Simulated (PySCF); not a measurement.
**C₃H₅BrGe: core binding energies at several levels of theory**

Aim: compute the core binding energies of C₃H₅BrGe (`CC#[C][GeH2][Br]`) at several levels, and see how far they spread and what each costs.

The runs use PySCF 2.14.0, with density-fitted response routines of our own; the level of theory stands in each step. All values are computed, except where a source is named. Atoms count from 0, in the outputs and in this text.

### 1 Starting geometry

10 atoms, charge 0, multiplicity 1; geometry from: GFN2-xTB. The atoms were then displaced at random by about 0.01 Å, so the start is not that level's minimum.

Bonds of the start (Å): C0–C1 1.42, C1–C2 1.19, C2–Ge3 1.94, Ge3–Br4 2.25, C0–H5 1.10, C0–H6 1.11, C0–H7 1.06, Ge3–H8 1.49, Ge3–H9 1.48.

### 2 Optimising the geometry at PBE0-D3(BJ)/def2-SVP

Job settings and geometry (Å):

```
{"job": {"xc": "PBE0", "basis": "def2-SVP", "d3": "d3bj", "grid": 1, "shake": 0.01, "kind": "geom"}, "charge": 0, "multiplicity": 1}
C     -2.253510     0.179530     0.193620
C     -0.857200     0.061260    -0.007840
C      0.315170    -0.053670    -0.197710
Ge     2.242270    -0.219800    -0.369340
Br     3.113150    -0.017610     1.700760
H     -2.471770     0.712550     1.133970
H     -2.695250     0.790710    -0.620410
H     -2.728850    -0.771980     0.200850
H      2.596470    -1.579930    -0.855480
H      2.789950     0.878010    -1.199480
```

On the command line:

```
> OMP_NUM_THREADS=1 python probes_run.py task.json out
```

One launch serves the whole session: the jobs run in the order shown.

The log of the run:

```text
step   0  E = -4767.10634773  max force = 0.073927
step   1  E = -4767.11263416  max force = 0.007618
step   2  E = -4767.11335581  max force = 0.003355
step   3  E = -4767.11344161  max force = 0.002101
step   4  E = -4767.11349490  max force = 0.000945
step   5  E = -4767.11352546  max force = 0.001265
step   6  E = -4767.11353137  max force = 0.000844
step   7  E = -4767.11352454  max force = 0.000803
step   8  E = -4767.11352392  max force = 0.000556
step   9  E = -4767.11352943  max force = 0.000474
step  10  E = -4767.11353580  max force = 0.000392
optimisation converged
```

Wall time 99 s (1 thread of Arm Neoverse V1, shared host); peak memory 0.54 GiB.

Along the way:

```
step  energy from step 0 (eV)  largest force component (eV/Å)
   0                   0.0000                          3.8015
   1                  -0.1711                          0.3917
   2                  -0.1907                          0.1725
   3                  -0.1930                          0.1080
   4                  -0.1945                          0.0486
   5                  -0.1953                          0.0650
   6                  -0.1955                          0.0434
   7                  -0.1953                          0.0413
   8                  -0.1953                          0.0286
   9                  -0.1954                          0.0244
  10                  -0.1956                          0.0202
```

Close pairs (by a distance rule), those that changed most:

```
   bond  before (Å)  after (Å)  change (Å)
 C2–Ge3       1.942      1.882      -0.060
Ge3–Br4       2.255      2.314      +0.059
 Ge3–H9       1.481      1.533      +0.052
 Ge3–H8       1.487      1.532      +0.045
  C0–H7       1.064      1.101      +0.037
  C0–C1       1.416      1.450      +0.034
  C1–C2       1.193      1.218      +0.025
  C0–H6       1.110      1.101      -0.009
```

The final coordinates are the input of the step that follows.

```
                         at the end point                value
  point group (found at 0.08 Å tolerance)                   C1
rotational constants (GHz, main isotopes)  3.523, 0.860, 0.701
                        dipole moment (D)                 2.80
```

### 3 Core holes by ΔSCF: SCAN, X2C

Job settings and geometry (Å):

```
{"job": {"kind": "xps"}, "charge": 0, "multiplicity": 1}
C     -1.515225     0.535188     0.134634
C     -0.101627     0.261444    -0.036629
C      1.085654     0.025973    -0.173574
Ge     2.934510    -0.294474    -0.316865
Br     3.829808    -0.248489     1.816654
H     -1.698396     1.045565     1.093022
H     -1.893215     1.181865    -0.672216
H     -2.100435    -0.397305     0.128540
H      3.216735    -1.688601    -0.887111
H      3.619719     0.816586    -1.120940
```

Level: delta-SCF UKS SCAN, pcX-2 on the ionised atom, pcseg-1 elsewhere, spin-free X2C.

The log of the run:

```text
ground state, core basis on atom 0 (C), 152 functions
  cycle   1  E = -4809.81497778  |g| = 4.82e-01
  cycle   2  E = -4809.76858350  |g| = 6.04e-01
  cycle   3  E = -4809.87941774  |g| = 5.71e-02
  cycle   4  E = -4809.88043942  |g| = 2.57e-02
  cycle   5  E = -4809.88056864  |g| = 1.35e-02
  cycle   6  E = -4809.88060055  |g| = 7.69e-03
  cycle   7  E = -4809.88061890  |g| = 8.36e-04
  cycle   8  E = -4809.88061452  |g| = 1.69e-04
  E(ground) = -4810.15915388 Eh
hole in C 1s of atom 0
  cycle   1  E = -4798.59942236  |g| = 1.50e+00
  cycle   2  E = -4791.90621198  |g| = 3.25e+00
  cycle   3  E = -4798.43853677  |g| = 9.44e-01
  cycle   4  E = -4798.86437850  |g| = 7.55e-01
  cycle   5  E = -4799.08872349  |g| = 3.15e-01
  cycle   6  E = -4799.14275242  |g| = 1.45e-01
  cycle   7  E = -4799.15593966  |g| = 2.84e-02
  cycle   8  E = -4799.15638559  |g| = 1.00e-02
  cycle   9  E = -4799.15646165  |g| = 3.63e-03
  cycle  10  E = -4799.15648048  |g| = 2.31e-03
  cycle  11  E = -4799.15648689  |g| = 1.43e-03
  cycle  12  E = -4799.15649467  |g| = 7.82e-04
  cycle  13  E = -4799.15649929  |g| = 4.64e-04
  E(ion) = -4799.43408993 Eh   <S^2> = 0.7708   hole on atom = 1.000   binding energy = 291.844 eV
ground state, core basis on atom 1 (C), 152 functions
  cycle   1  E = -4809.88592340  |g| = 5.97e-02
  cycle   2  E = -4809.88555299  |g| = 4.42e-02
  cycle   3  E = -4809.88515605  |g| = 5.84e-02
  cycle   4  E = -4809.88601224  |g| = 1.15e-02
  cycle   5  E = -4809.88604858  |g| = 3.63e-04
  cycle   6  E = -4809.88605164  |g| = 1.57e-04
  E(ground) = -4810.16530701 Eh
hole in C 1s of atom 1
  cycle   1  E = -4798.62150604  |g| = 1.51e+00
  cycle   2  E = -4793.02532918  |g| = 2.77e+00
  cycle   3  E = -4798.46982562  |g| = 9.88e-01
  cycle   4  E = -4798.93465534  |g| = 7.45e-01
  cycle   5  E = -4799.13647610  |g| = 3.82e-01
  cycle   6  E = -4799.20575190  |g| = 7.13e-02
  cycle   7  E = -4799.20842477  |g| = 2.85e-02
  cycle   8  E = -4799.20921018  |g| = 1.36e-02
  cycle   9  E = -4799.20947109  |g| = 8.40e-03
  cycle  10  E = -4799.20964605  |g| = 5.24e-03
  cycle  11  E = -4799.20976194  |g| = 2.60e-03
  cycle  12  E = -4799.20976997  |g| = 1.21e-03
  cycle  13  E = -4799.20977211  |g| = 5.14e-04
  cycle  14  E = -4799.20977181  |g| = 2.18e-04
  E(ion) = -4799.48704670 Eh   <S^2> = 0.8666   hole on atom = 1.000   binding energy = 290.570 eV
ground state, core basis on atom 2 (C), 152 functions
  cycle   1  E = -4809.88671080  |g| = 6.30e-02
  cycle   2  E = -4809.88536254  |g| = 7.76e-02
  cycle   3  E = -4809.88611087  |g| = 5.53e-02
  cycle   4  E = -4809.88691135  |g| = 7.58e-03
  cycle   5  E = -4809.88693048  |g| = 7.50e-04
  cycle   6  E = -4809.88693009  |g| = 2.14e-04
  E(ground) = -4810.16594678 Eh
hole in C 1s of atom 2
  cycle   1  E = -4798.64430434  |g| = 1.51e+00
  cycle   2  E = -4795.23991016  |g| = 2.56e+00
  cycle   3  E = -4798.85326017  |g| = 7.06e-01
  cycle   4  E = -4799.05854000  |g| = 6.22e-01
  cycle   5  E = -4799.19840826  |g| = 2.77e-01
  cycle   6  E = -4799.23297569  |g| = 6.30e-02
  cycle   7  E = -4799.23558587  |g| = 2.15e-02
  cycle   8  E = -4799.23616503  |g| = 9.99e-03
  cycle   9  E = -4799.23639571  |g| = 6.58e-03
  cycle  10  E = -4799.23652011  |g| = 3.71e-03
  cycle  11  E = -4799.23654342  |g| = 1.63e-03
  cycle  12  E = -4799.23654497  |g| = 6.80e-04
  cycle  13  E = -4799.23654681  |g| = 2.25e-04
  E(ion) = -4799.51348134 Eh   <S^2> = 0.8409   hole on atom = 1.000   binding energy = 289.868 eV
```

Run time: 22 s. Hardware: 1 thread of Arm Neoverse V1, shared host; peak memory 0.48 GiB.

Binding energies by hole, beside the orbital energy of the ground state; the difference holds orbital relaxation and, for a density functional, its self-interaction error:

```csv
hole,stands for,environment,ΔSCF (eV),−ε (eV),⟨S²⟩
C1s on C0,C0,propargylic methyl carbon,291.84,274.6,0.771
C1s on C1,C1,alkyne carbon,290.57 (doubtful),274.1,0.867
C1s on C2,C2,alkyne carbon,289.87,273.6,0.841
```

Doubtful: the ion did not converge, its hole moved, or its ⟨S²⟩ is well above 0.75.

### 4 Core-electron binding energies: B3LYP, X2C

The job, as its differences from that of step 3:

```diff
@@ -1,2 +1,2 @@
-{"job": {"kind": "xps"}, "charge": 0, "multiplicity": 1}
+{"job": {"kind": "xps", "xc": "B3LYP"}, "charge": 0, "multiplicity": 1}
 C     -1.515225     0.535188     0.134634
```

Method: delta-SCF UKS B3LYP, pcX-2 on the ionised atom, pcseg-1 elsewhere, spin-free X2C.

The log of the run:

```text
ground state, core basis on atom 0 (C), 152 functions
  cycle   1  E = -4810.02986699  |g| = 4.34e-01
  cycle   2  E = -4810.01037870  |g| = 4.96e-01
  cycle   3  E = -4810.08421691  |g| = 4.31e-02
  cycle   4  E = -4810.08440448  |g| = 3.76e-02
  cycle   5  E = -4810.08471409  |g| = 1.38e-02
  cycle   6  E = -4810.08476695  |g| = 2.24e-03
  cycle   7  E = -4810.08476829  |g| = 3.79e-04
  E(ground) = -4810.09007709 Eh
hole in C 1s of atom 0
  cycle   1  E = -4798.80896545  |g| = 1.51e+00
  cycle   2  E = -4797.96305077  |g| = 1.89e+00
  cycle   3  E = -4799.16402753  |g| = 6.06e-01
  cycle   4  E = -4799.22673357  |g| = 5.06e-01
  cycle   5  E = -4799.35585383  |g| = 5.54e-02
  cycle   6  E = -4799.35722268  |g| = 2.50e-02
  cycle   7  E = -4799.35762031  |g| = 4.14e-03
  cycle   8  E = -4799.35763281  |g| = 1.52e-03
  cycle   9  E = -4799.35763594  |g| = 6.09e-04
  cycle  10  E = -4799.35763374  |g| = 2.19e-04
  E(ion) = -4799.36295248 Eh   <S^2> = 0.7593   hole on atom = 1.000   binding energy = 291.900 eV
ground state, core basis on atom 1 (C), 152 functions
  cycle   1  E = -4810.08990756  |g| = 4.46e-02
  cycle   2  E = -4810.08971796  |g| = 3.32e-02
  cycle   3  E = -4810.08970169  |g| = 3.42e-02
  cycle   4  E = -4810.08997693  |g| = 6.80e-03
  cycle   5  E = -4810.08999200  |g| = 2.80e-04
  E(ground) = -4810.09519213 Eh
hole in C 1s of atom 1
  cycle   1  E = -4798.82917651  |g| = 1.52e+00
  cycle   2  E = -4793.59869803  |g| = 2.81e+00
  cycle   3  E = -4798.85701937  |g| = 8.77e-01
  cycle   4  E = -4799.17761440  |g| = 6.95e-01
  cycle   5  E = -4799.36927248  |g| = 2.81e-01
  cycle   6  E = -4799.40455825  |g| = 5.13e-02
  cycle   7  E = -4799.40587813  |g| = 1.87e-02
  cycle   8  E = -4799.40617393  |g| = 6.63e-03
  cycle   9  E = -4799.40622515  |g| = 3.17e-03
  cycle  10  E = -4799.40625214  |g| = 1.72e-03
  cycle  11  E = -4799.40626433  |g| = 9.25e-04
  cycle  12  E = -4799.40626509  |g| = 1.55e-04
  E(ion) = -4799.41151944 Eh   <S^2> = 0.7873   hole on atom = 1.000   binding energy = 290.718 eV
ground state, core basis on atom 2 (C), 152 functions
  cycle   1  E = -4810.09036608  |g| = 4.74e-02
  cycle   2  E = -4810.08959845  |g| = 6.05e-02
  cycle   3  E = -4810.09029600  |g| = 3.01e-02
  cycle   4  E = -4810.09052323  |g| = 3.42e-03
  cycle   5  E = -4810.09052365  |g| = 1.51e-04
  E(ground) = -4810.09590633 Eh
hole in C 1s of atom 2
  cycle   1  E = -4798.85241594  |g| = 1.52e+00
  cycle   2  E = -4797.69754564  |g| = 2.07e+00
  cycle   3  E = -4799.24975551  |g| = 6.25e-01
  cycle   4  E = -4799.37464569  |g| = 3.38e-01
  cycle   5  E = -4799.43108308  |g| = 6.70e-02
  cycle   6  E = -4799.43374372  |g| = 1.63e-02
  cycle   7  E = -4799.43392320  |g| = 5.20e-03
  cycle   8  E = -4799.43397331  |g| = 2.91e-03
  cycle   9  E = -4799.43399670  |g| = 1.98e-03
  cycle  10  E = -4799.43400504  |g| = 5.52e-04
  cycle  11  E = -4799.43400652  |g| = 1.80e-04
  E(ion) = -4799.43936481 Eh   <S^2> = 0.7805   hole on atom = 1.000   binding energy = 289.979 eV
```

Wall time 39 s (1 thread of Arm Neoverse V1, shared host); peak memory 0.69 GiB.

The holes in one table. −ε is the ground-state orbital energy:

```csv
hole,stands for,environment,ΔSCF (eV),−ε (eV),⟨S²⟩
C1s on C0,C0,propargylic methyl carbon,291.90,277.9,0.759
C1s on C1,C1,alkyne carbon,290.72,277.5,0.787
C1s on C2,C2,alkyne carbon,289.98,276.9,0.781
```

### 5 Core-electron binding energies: PBE0, X2C

The job, as its differences from that of step 4:

```diff
@@ -1,2 +1,2 @@
-{"job": {"kind": "xps", "xc": "B3LYP"}, "charge": 0, "multiplicity": 1}
+{"job": {"kind": "xps", "xc": "PBE0"}, "charge": 0, "multiplicity": 1}
 C     -1.515225     0.535188     0.134634
```

Method: delta-SCF UKS PBE0, pcX-2 on the ionised atom, pcseg-1 elsewhere, spin-free X2C.

The log of the run:

```text
ground state, core basis on atom 0 (C), 152 functions
  cycle   1  E = -4809.24073818  |g| = 3.94e-01
  cycle   2  E = -4809.23495535  |g| = 4.13e-01
  cycle   3  E = -4809.28609846  |g| = 4.13e-02
  cycle   4  E = -4809.28619099  |g| = 3.88e-02
  cycle   5  E = -4809.28655071  |g| = 9.69e-03
  cycle   6  E = -4809.28657658  |g| = 1.65e-03
  cycle   7  E = -4809.28657584  |g| = 3.17e-04
  E(ground) = -4809.29053389 Eh
hole in C 1s of atom 0
  cycle   1  E = -4798.03203855  |g| = 1.51e+00
  cycle   2  E = -4797.62739966  |g| = 1.59e+00
  cycle   3  E = -4798.44780080  |g| = 5.17e-01
  cycle   4  E = -4798.49965712  |g| = 3.95e-01
  cycle   5  E = -4798.57913863  |g| = 3.15e-02
  cycle   6  E = -4798.57956944  |g| = 1.16e-02
  cycle   7  E = -4798.57965754  |g| = 1.98e-03
  cycle   8  E = -4798.57966216  |g| = 9.72e-04
  cycle   9  E = -4798.57966528  |g| = 4.95e-04
  E(ion) = -4798.58361733 Eh   <S^2> = 0.7621   hole on atom = 1.000   binding energy = 291.350 eV
ground state, core basis on atom 1 (C), 152 functions
  cycle   1  E = -4809.29212337  |g| = 6.01e-02
  cycle   2  E = -4809.29204549  |g| = 2.52e-02
  cycle   3  E = -4809.29190409  |g| = 3.45e-02
  cycle   4  E = -4809.29218475  |g| = 7.10e-03
  cycle   5  E = -4809.29220302  |g| = 1.93e-04
  E(ground) = -4809.29603592 Eh
hole in C 1s of atom 1
  cycle   1  E = -4798.04902694  |g| = 1.52e+00
  cycle   2  E = -4793.75492156  |g| = 2.76e+00
  cycle   3  E = -4798.22677824  |g| = 7.55e-01
  cycle   4  E = -4798.42583822  |g| = 6.51e-01
  cycle   5  E = -4798.60170226  |g| = 2.26e-01
  cycle   6  E = -4798.62525767  |g| = 3.68e-02
  cycle   7  E = -4798.62605133  |g| = 1.45e-02
  cycle   8  E = -4798.62628795  |g| = 6.54e-03
  cycle   9  E = -4798.62636835  |g| = 4.03e-03
  cycle  10  E = -4798.62644557  |g| = 1.91e-03
  cycle  11  E = -4798.62646023  |g| = 7.38e-04
  cycle  12  E = -4798.62646220  |g| = 1.42e-04
  E(ion) = -4798.63033029 Eh   <S^2> = 0.8080   hole on atom = 1.000   binding energy = 290.229 eV
ground state, core basis on atom 2 (C), 152 functions
  cycle   1  E = -4809.29268514  |g| = 6.35e-02
  cycle   2  E = -4809.29187403  |g| = 6.29e-02
  cycle   3  E = -4809.29239203  |g| = 4.38e-02
  cycle   4  E = -4809.29287673  |g| = 8.78e-04
  cycle   5  E = -4809.29287713  |g| = 1.72e-04
  E(ground) = -4809.29685285 Eh
hole in C 1s of atom 2
  cycle   1  E = -4798.07151467  |g| = 1.52e+00
  cycle   2  E = -4797.12991941  |g| = 1.94e+00
  cycle   3  E = -4798.48263729  |g| = 6.06e-01
  cycle   4  E = -4798.61030747  |g| = 2.91e-01
  cycle   5  E = -4798.65199417  |g| = 5.47e-02
  cycle   6  E = -4798.65382610  |g| = 1.38e-02
  cycle   7  E = -4798.65399542  |g| = 5.83e-03
  cycle   8  E = -4798.65408964  |g| = 3.40e-03
  cycle   9  E = -4798.65413905  |g| = 2.16e-03
  cycle  10  E = -4798.65414715  |g| = 5.67e-04
  cycle  11  E = -4798.65414539  |g| = 1.65e-04
  E(ion) = -4798.65809647 Eh   <S^2> = 0.7956   hole on atom = 1.000   binding energy = 289.495 eV
```

Run time: 38 s. Hardware: 1 thread of Arm Neoverse V1, shared host; peak memory 0.69 GiB.

Binding energies by hole, beside the orbital energy of the ground state; the difference holds orbital relaxation and, for a density functional, its self-interaction error:

```
     hole  stands for                environment  ΔSCF (eV)  −ε (eV)   ⟨S²⟩
C1s on C0          C0  propargylic methyl carbon     291.35    279.3  0.762
C1s on C1          C1              alkyne carbon     290.23    279.0  0.808
C1s on C2          C2              alkyne carbon     289.50    278.4  0.796
```

(Continued in part 2 of 3.)
